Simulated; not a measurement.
**H7NF4: gradients and densities at the nuclei**

Method: DFT, PBE, plane-wave PAW, default files, scalar-relativistic, as far as a step names no other.

## Step 1: The starting structure

It takes space group R3c (No. 161, trigonal). The conventional cell has a = 7.721 Å, b = 7.721 Å, c = 12.212 Å, α = 90.00°, β = 90.00°, γ = 120.00°. H (site symmetry 1) has 1 N at 0.84 Å as nearest neighbours. Around H (site symmetry 1) lie 1 F at 0.78 Å. H (site symmetry 3) is surrounded by 1 N at 0.85 Å. N (site symmetry 3) is surrounded by 4 H at 0.84 to 0.85 Å. F (site symmetry 1) is surrounded by 1 H at 0.78 Å. F (site symmetry 3) is surrounded by 3 H at 1.63 Å.

Coordinates:

```cif
data_structure
_symmetry_space_group_name_H-M 'R3c:H'
_symmetry_Int_Tables_number 161
_cell_length_a 7.7210
_cell_length_b 7.7210
_cell_length_c 12.2120
_cell_angle_alpha 90.000
_cell_angle_beta 90.000
_cell_angle_gamma 120.000
_cell_volume 630.47
loop_
_atom_site_label
_atom_site_type_symbol
_atom_site_symmetry_multiplicity
_atom_site_Wyckoff_symbol
_atom_site_fract_x
_atom_site_fract_y
_atom_site_fract_z
_atom_site_occupancy
H1 H 18 b 0.76267 0.32233 0.31033 1
H2 H 18 b 0.54233 0.66467 0.91767 1
H3 H 6 a 0.33333 0.66667 0.73667 1
N1 N 6 a 0.00000 0.00000 0.00000 1
F1 F 18 b 0.30745 0.99478 0.25909 1
F2 F 6 a 0.33333 0.66667 0.90590 1
```

## Step 2: First run, atoms as given

File input.yaml:

```yaml
crystal:
  lattice:
    - [3.8605, 2.2288607142, 4.0706666667]
    - [-3.8605, 2.2288607142, 4.0706666667]
    - [0.0, -4.4577214284, 4.0706666667]
  atoms:
    - { symbol: H, position: [0.073, 0.87, 0.988] }
    - { symbol: H, position: [0.988, 0.073, 0.87] }
    - { symbol: H, position: [0.87, 0.988, 0.073] }
    - { symbol: H, position: [0.488, 0.37, 0.573] }
    - { symbol: H, position: [0.37, 0.573, 0.488] }
    - { symbol: H, position: [0.573, 0.488, 0.37] }
    - { symbol: H, position: [0.46, 0.04, 0.253] }
    - { symbol: H, position: [0.253, 0.46, 0.04] }
    - { symbol: H, position: [0.04, 0.253, 0.46] }
    - { symbol: H, position: [0.753, 0.54, 0.96] }
    - { symbol: H, position: [0.54, 0.96, 0.753] }
    - { symbol: H, position: [0.96, 0.753, 0.54] }
    - { symbol: H, position: [0.07, 0.07, 0.07] }
    - { symbol: H, position: [0.57, 0.57, 0.57] }
    - { symbol: "N", position: [0.0, 0.0, 0.0] }
    - { symbol: "N", position: [0.5, 0.5, 0.5] }
    - { symbol: F, position: [0.56654, 0.94642, 0.26431] }
    - { symbol: F, position: [0.26431, 0.56654, 0.94642] }
    - { symbol: F, position: [0.94642, 0.26431, 0.56654] }
    - { symbol: F, position: [0.76431, 0.44642, 0.06654] }
    - { symbol: F, position: [0.44642, 0.06654, 0.76431] }
    - { symbol: F, position: [0.06654, 0.76431, 0.44642] }
    - { symbol: F, position: [0.23923, 0.23923, 0.23923] }
    - { symbol: F, position: [0.73923, 0.73923, 0.73923] }
kpoints:
  mp_grid: { grid: [4, 4, 4] }
scf:
  occupations: { method: fermi_dirac, width: 0.02 }
hamiltonian:
  xc: pbe
  pseudopotentials: { kind: paw }
output:
  forces: true
  stress: true
  populations: true
  efg:
    quadrupole_moments_barn: { H: 0.00285783, "N": 0.02044 }
    contact_densities: true
  write_density: true
  write_potential: true
  elf: true
  volumetric_format: npy
```

Command:

```console
> dft run input.yaml --threads 1 --pin off --max-ram 2560MiB --backend cpu --events-out ev --progress --plain --runs-dir out
```

Q: Estimate wall time and peak memory on 1 thread of Arm Neoverse V2, shared host.

About 24 s, with a peak of 0.45 GiB.
